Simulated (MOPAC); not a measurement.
# SnSiH6S (SMILES [SiH3][S][SnH3]) at PM6-DH2 (COSMO water)

Aim: the energy difference between two shapes of SnSiH6S at PM6-DH2 (COSMO water), from 2 runs. 

The results are computed with MOPAC 23.2.5.

6 further runs of the same task are left out: 3 that didn't finish, 3 set aside as unsound or not needed.

**1. Starting point**

SnSiH6S: 9 atoms, total charge 0, spin state singlet. As SMILES, `[SiH3][S][SnH3]`. The shape comes from GFN2-xTB, which is rough for such elements, and wasn't checked as a minimum.

Bond lengths: Si1–S2 2.145 Å, S2–Sn3 2.392 Å, Si1–H4 1.456 Å, Si1–H5 1.449 Å, Si1–H6 1.456 Å, Sn3–H7 1.665 Å, Sn3–H8 1.679 Å, Sn3–H9 1.679 Å. Some angles: Si1–S2–Sn3 105.0°, S2–Si1–H4 108.2°, S2–Si1–H5 101.9°, S2–Si1–H6 108.2°, S2–Sn3–H7 106.1°, S2–Sn3–H8 111.8°, S2–Sn3–H9 111.7°, H4–Si1–H5 113.5°, H4–Si1–H6 110.9°, H5–Si1–H6 113.5°.

**2. The charge distribution at PM6-DH2 (COSMO water)**

run.mop

```
PM6-DH2 PI 1SCF EPS=78.4 ENPART AUX(PRECISION=6) THREADS=1
H6SSiSn, PM6-DH2

Si    -0.914010 +1     1.198940 +1    -1.049980 +1
S      1.092000 +1     0.496230 +1    -0.764750 +1
Sn     0.933870 +1    -1.135910 +1     0.977280 +1
H     -1.746010 +1     0.063260 +1    -1.422730 +1
H     -0.742560 +1     2.164460 +1    -2.116600 +1
H     -1.370720 +1     1.789880 +1     0.199910 +1
H      2.478820 +1    -1.710260 +1     1.213230 +1
H     -0.089500 +1    -2.399640 +1     0.557930 +1
H      0.358100 +1    -0.466960 +1     2.405710 +1
```

Started as:

```
mopac run.mop
```

run.out:

```text
MOPAC v23.2.5
PM6-DH2 CALCULATION RESULTS

 *  PM6-DH2    - CORRECT DISPERSION AND HYDROGEN BOND TERMS USING PM6-DH2
 *  EPS=78.4   - USE COSMO IMPLICIT SOLVATION MODEL
 *  1SCF       - DO 1 SCF AND THEN STOP
 *  THREADS=1  - MULTI-THREADING NOT USED
 *  AUX        - OUTPUT AUXILIARY INFORMATION
 *  ENPART     - ENERGY TO BE PARTITIONED INTO COMPONENTS
 *  PI         - BONDS MATRIX, SPLIT INTO SIGMA-PI-DELL COMPONENTS, TO BE PRINTED
PM6-DH2 PI 1SCF EPS=78.4 ENPART AUX(PRECISION=6) THREADS=1
 H6SSiSn, PM6-DH2

   ATOM   CHEMICAL          X               Y               Z
  NUMBER   SYMBOL      (ANGSTROMS)     (ANGSTROMS)     (ANGSTROMS)

     1      Si         -0.91401000  *   1.19894000  *  -1.04998000  *
     2       S          1.09200000  *   0.49623000  *  -0.76475000  *
     3      Sn          0.93387000  *  -1.13591000  *   0.97728000  *
     4       H         -1.74601000  *   0.06326000  *  -1.42273000  *
     5       H         -0.74256000  *   2.16446000  *  -2.11660000  *
     6       H         -1.37072000  *   1.78988000  *   0.19991000  *
     7       H          2.47882000  *  -1.71026000  *   1.21323000  *
     8       H         -0.08950000  *  -2.39964000  *   0.55793000  *
     9       H          0.35810000  *  -0.46696000  *   2.40571000  *

          CARTESIAN COORDINATES

    NO.       ATOM           X           Y           Z

     1        Si         -0.9140      1.1989     -1.0500
     2         S          1.0920      0.4962     -0.7648
     3        Sn          0.9339     -1.1359      0.9773
     4         H         -1.7460      0.0633     -1.4227
     5         H         -0.7426      2.1645     -2.1166
     6         H         -1.3707      1.7899      0.1999
     7         H          2.4788     -1.7103      1.2132
     8         H         -0.0895     -2.3996      0.5579
     9         H          0.3581     -0.4670      2.4057

           Empirical Formula: H6 Si S Sn  =     9 atoms

      MOLECULAR POINT GROUP   :   Cs

      RHF CALCULATION, NO. OF DOUBLY OCCUPIED LEVELS = 10

          *********************************************
          *                                           *
          *                 WARNING                   *
          *                                           *
          *********************************************

          Dispersion parameters missing for Silicon
          Dispersion parameters missing for Tin

          *********************************************
          *                                           *
          *              END OF WARNING               *
          *                                           *
          *********************************************

 -------------------------------------------------------------------------------
 PM6-DH2 PI 1SCF EPS=78.4 ENPART AUX(PRECISION=6) THREADS=1
 H6SSiSn, PM6-DH2

     1SCF WAS SPECIFIED, SO BFGS WAS NOT USED
     SCF FIELD WAS ACHIEVED

                              PM6-DH2 CALCULATION

          FINAL HEAT OF FORMATION =          9.30962 KCAL/MOL =      38.95146 KJ/MOL
          VAN DER WAALS AREA      =        145.46 SQUARE ANGSTROMS

          DIELECTRIC ENERGY       =         -0.54066 EV
          COSMO AREA              =        145.46 SQUARE ANGSTROMS
          COSMO VOLUME            =        144.94 CUBIC ANGSTROMS

          IONIZATION POTENTIAL    =          9.647663 EV
          HOMO LUMO ENERGIES (EV) =         -9.648 -0.597
          NO. OF FILLED LEVELS    =         10
          MOLECULAR WEIGHT        =        184.8829         POINT GROUP:  Cs

          MOLECULAR DIMENSIONS (Angstroms)

            Atom       Atom       Distance
            H     7    H     5     6.03974
            S     2    H     8     2.77528
            S     2    H     9     2.35728

          SCF CALCULATIONS        =          2

          WALL-CLOCK TIME         =      0.016 SECONDS
          COMPUTATION TIME        =      0.018 SECONDS

   ATOM   CHEMICAL          X               Y               Z
  NUMBER   SYMBOL      (ANGSTROMS)     (ANGSTROMS)     (ANGSTROMS)

     1      Si         -0.91401000  *   1.19894000  *  -1.04998000  *
     2       S          1.09200000  *   0.49623000  *  -0.76475000  *
     3      Sn          0.93387000  *  -1.13591000  *   0.97728000  *
     4       H         -1.74601000  *   0.06326000  *  -1.42273000  *
     5       H         -0.74256000  *   2.16446000  *  -2.11660000  *
     6       H         -1.37072000  *   1.78988000  *   0.19991000  *
     7       H          2.47882000  *  -1.71026000  *   1.21323000  *
     8       H         -0.08950000  *  -2.39964000  *   0.55793000  *
     9       H          0.35810000  *  -0.46696000  *   2.40571000  *

                             CARTESIAN COORDINATES

   1   Si       -0.914010000     1.198940000    -1.049980000
   2    S        1.092000000     0.496230000    -0.764750000
   3   Sn        0.933870000    -1.135910000     0.977280000
   4    H       -1.746010000     0.063260000    -1.422730000
   5    H       -0.742560000     2.164460000    -2.116600000
   6    H       -1.370720000     1.789880000     0.199910000
   7    H        2.478820000    -1.710260000     1.213230000
   8    H       -0.089500000    -2.399640000     0.557930000
   9    H        0.358100000    -0.466960000     2.405710000

           Empirical Formula: H6 Si S Sn  =     9 atoms

      MOLECULAR POINT GROUP   :   Cs

                  EIGENVALUES
 -30.72943 -18.52438 -17.67680 -12.28082 -12.13812 -11.94892 -11.35384 -10.90960
 -10.23772  -9.64766  -0.59710   0.06060   0.63297   0.81343   0.95104   1.11214
   1.16184   1.51476   1.54186   1.94600   2.06526   2.22663   3.13767   3.99361
   4.05912   4.20736   4.66336   4.68905

              NET ATOMIC CHARGES AND DIPOLE CONTRIBUTIONS

  ATOM NO.   TYPE          CHARGE      No. of ELECS.   s-Pop       p-Pop       d-Pop
    1         Si           0.399124        3.6009     1.20221     1.80563     0.59304
    2          S          -0.901844        6.9018     1.92611     4.89745     0.07829
    3         Sn           0.571485        3.4285     1.27156     2.15696
    4          H           0.017751        0.9822     0.98225
    5          H          -0.009420        1.0094     1.00942
    6          H           0.013745        0.9863     0.98626
    7          H          -0.036432        1.0364     1.03643
    8          H          -0.025639        1.0256     1.02564
    9          H          -0.028769        1.0288     1.02877
 DIPOLE           X         Y         Z       TOTAL
 POINT-CHG.    -4.597    -2.284     3.357     6.133
 HYBRID         1.776     0.378    -0.763     1.969
 SUM           -2.821    -1.906     2.594     4.280

          ATOMIC ORBITAL ELECTRON POPULATIONS

     Atom    s        px        py        pz      x^2-y^2     xz        z^2       yz        xy
    1 Si   1.20221   0.40822   0.67729   0.72011   0.06220   0.08690   0.10221   0.18670   0.15503
    2  S   1.92611   1.57705   1.66127   1.65912   0.02322   0.00989   0.01366   0.01812   0.01339
    3 Sn   1.27156   0.83914   0.66776   0.65006
    4  H   0.98225
    5  H   1.00942
    6  H   0.98626
    7  H   1.03643
    8  H   1.02564
    9  H   1.02877

          SIGMA-PI BOND-ORDER MATRIX

                 S-SIGMA    P-SIGMA      P-PI     D-SIGMA      D-PI      D-DELL
                 Si  1      Si  1      Si  1      Si  1      Si  1      Si  1
------------------------------------------------------------------------------
 S-SIGMA Si  1   0.936650
 P-SIGMA Si  1   0.000000   2.029218
   P-PI  Si  1   0.000000   0.000000   0.072199
 D-SIGMA Si  1   0.000000   0.000000   0.000000   0.000000
   D-PI  Si  1   0.000000   0.000000   0.000000   0.000000   0.000000
  D-DELL Si  1   0.000000   0.000000   0.000000   0.000000   0.000000   0.000000
 S-SIGMA  S  2   0.006223   0.059427   0.000096   0.000000   0.000000   0.000000
 P-SIGMA  S  2   0.115884   0.353488   0.001054   0.000000   0.000000   0.000000
   P-PI   S  2   0.000146   0.002247   0.061208   0.000000   0.000000   0.000000
 D-SIGMA  S  2   0.000000   0.000000   0.000000   0.000000   0.000000   0.000000
   D-PI   S  2   0.000000   0.000000   0.000000   0.000000   0.000000   0.000000
  D-DELL  S  2   0.000000   0.000000   0.000000   0.000000   0.000000   0.000000
 S-SIGMA Sn  3   0.000097   0.001557   0.000143   0.000000   0.000000   0.000000
 P-SIGMA Sn  3   0.000172   0.000462   0.003343   0.000000   0.000000   0.000000
   P-PI  Sn  3   0.000010   0.001181   0.000672   0.000000   0.000000   0.000000
 S-SIGMA  H  4   0.271248   0.533239   0.001544   0.000000   0.000000   0.000000
 S-SIGMA  H  5   0.271601   0.541448   0.001304   0.000000   0.000000   0.000000
 S-SIGMA  H  6   0.270574   0.535038   0.001583   0.000000   0.000000   0.000000
 S-SIGMA  H  7   0.000637   0.000790   0.000908   0.000000   0.000000   0.000000
 S-SIGMA  H  8   0.000031   0.000174   0.000171   0.000000   0.000000   0.000000
 S-SIGMA  H  9   0.000027   0.000167   0.000173   0.000000   0.000000   0.000000

                 S-SIGMA    P-SIGMA      P-PI     D-SIGMA      D-PI      D-DELL
                  S  2       S  2       S  2       S  2       S  2       S  2
------------------------------------------------------------------------------
 S-SIGMA  S  2   0.108441
 P-SIGMA  S  2   0.000000   1.196417
   P-PI   S  2   0.000000   0.000000   0.080472
 D-SIGMA  S  2   0.000000   0.000000   0.000000   0.000000
   D-PI   S  2   0.000000   0.000000   0.000000   0.000000   0.000000
  D-DELL  S  2   0.000000   0.000000   0.000000   0.000000   0.000000   0.000000
 S-SIGMA Sn  3   0.003694   0.120995   0.000001   0.000000   0.000000   0.000000
 P-SIGMA Sn  3   0.037397   0.520926   0.000882   0.000000   0.000000   0.000000
   P-PI  Sn  3   0.000008   0.000917   0.013321   0.000000   0.000000   0.000000
 S-SIGMA  H  4   0.000042   0.013084   0.000018   0.000000   0.000000   0.000000
 S-SIGMA  H  5   0.000501   0.007188   0.001652   0.000000   0.000000   0.000000
 S-SIGMA  H  6   0.000042   0.013111   0.000022   0.000000   0.000000   0.000000
 S-SIGMA  H  7   0.000807   0.012034   0.000921   0.000000   0.000000   0.000000
 S-SIGMA  H  8   0.000099   0.018901   0.000026   0.000000   0.000000   0.000000
 S-SIGMA  H  9   0.000104   0.018835   0.000030   0.000000   0.000000   0.000000

                 S-SIGMA    P-SIGMA      P-PI     S-SIGMA    S-SIGMA    S-SIGMA
                 Sn  3      Sn  3      Sn  3       H  4       H  5       H  6
------------------------------------------------------------------------------
 S-SIGMA Sn  3   0.907285
 P-SIGMA Sn  3   0.000000   2.595608
   P-PI  Sn  3   0.000000   0.000000   0.038457
 S-SIGMA  H  4   0.000013   0.000036   0.000038   0.835347
 S-SIGMA  H  5   0.001080   0.001987   0.000244   0.008569   0.844548
 S-SIGMA  H  6   0.000011   0.000036   0.000039   0.007514   0.008263   0.836234
 S-SIGMA  H  7   0.259082   0.678182   0.005746   0.000000   0.000698   0.000000
 S-SIGMA  H  8   0.261162   0.675357   0.008074   0.000000   0.000007   0.000000
 S-SIGMA  H  9   0.259449   0.676827   0.008208   0.000000   0.000005   0.000000

                 S-SIGMA    S-SIGMA    S-SIGMA
                  H  7       H  8       H  9
------------------------------------------
 S-SIGMA  H  7   0.993811
 S-SIGMA  H  8   0.017010   0.998280
 S-SIGMA  H  9   0.016996   0.017268   0.998091

            For more detail of energy partitioning, add keyword 'LARGE'

                    Total contribution from hydrogen bonds:         0.000 disp.:   -0.203 Tot:    -0.203 kcal/mol

***  SUMMARY OF ENERGY PARTITION  ***
 ---------------------------------------
     ONE-CENTER TERMS

 ELECTRON-NUCLEAR  (ONE-ELECTRON)         -524.5433 EV
 ELECTRON-ELECTRON (TWO-ELECTRON)          196.0494 EV

 TOTAL OF ONE-CENTER TERMS                -328.4939 EV
 ---------------------------------------
     TWO-CENTER TERMS

 RESONANCE ENERGY                          -65.4331 EV
 EXCHANGE ENERGY                           -29.8183 EV

 EXCHANGE + RESONANCE ENERGY:              -95.2514 EV

 ELECTRON-ELECTRON REPULSION               703.5413 EV
 ELECTRON-NUCLEAR ATTRACTION             -1435.5170 EV
 NUCLEAR-NUCLEAR REPULSION                 753.4151 EV

 TOTAL ELECTROSTATIC INTERACTION            21.4394 EV

 GRAND TOTAL OF TWO-CENTER TERMS           -73.8120 EV
 ---------------------------------------
 ETOT (EONE + ETWO)                       -402.3059 EV

 *                    *
 * JOB ENDED NORMALLY *
 *                    *

 TOTAL JOB TIME:             0.02 SECONDS

 == MOPAC DONE ==
```

Wall time 0.04 s (1 thread of Arm Neoverse N1, shared host).

Atomic charges (e):

| atom | program's own |
| --- | --- |
| Si1 | +0.399 |
| S2 | -0.902 |
| Sn3 | +0.571 |
| H4 | +0.018 |
| H5 | -0.009 |
| H6 | +0.014 |
| H7 | -0.036 |
| H8 | -0.026 |
| H9 | -0.029 |

(Part 1 of 2 ends here.)
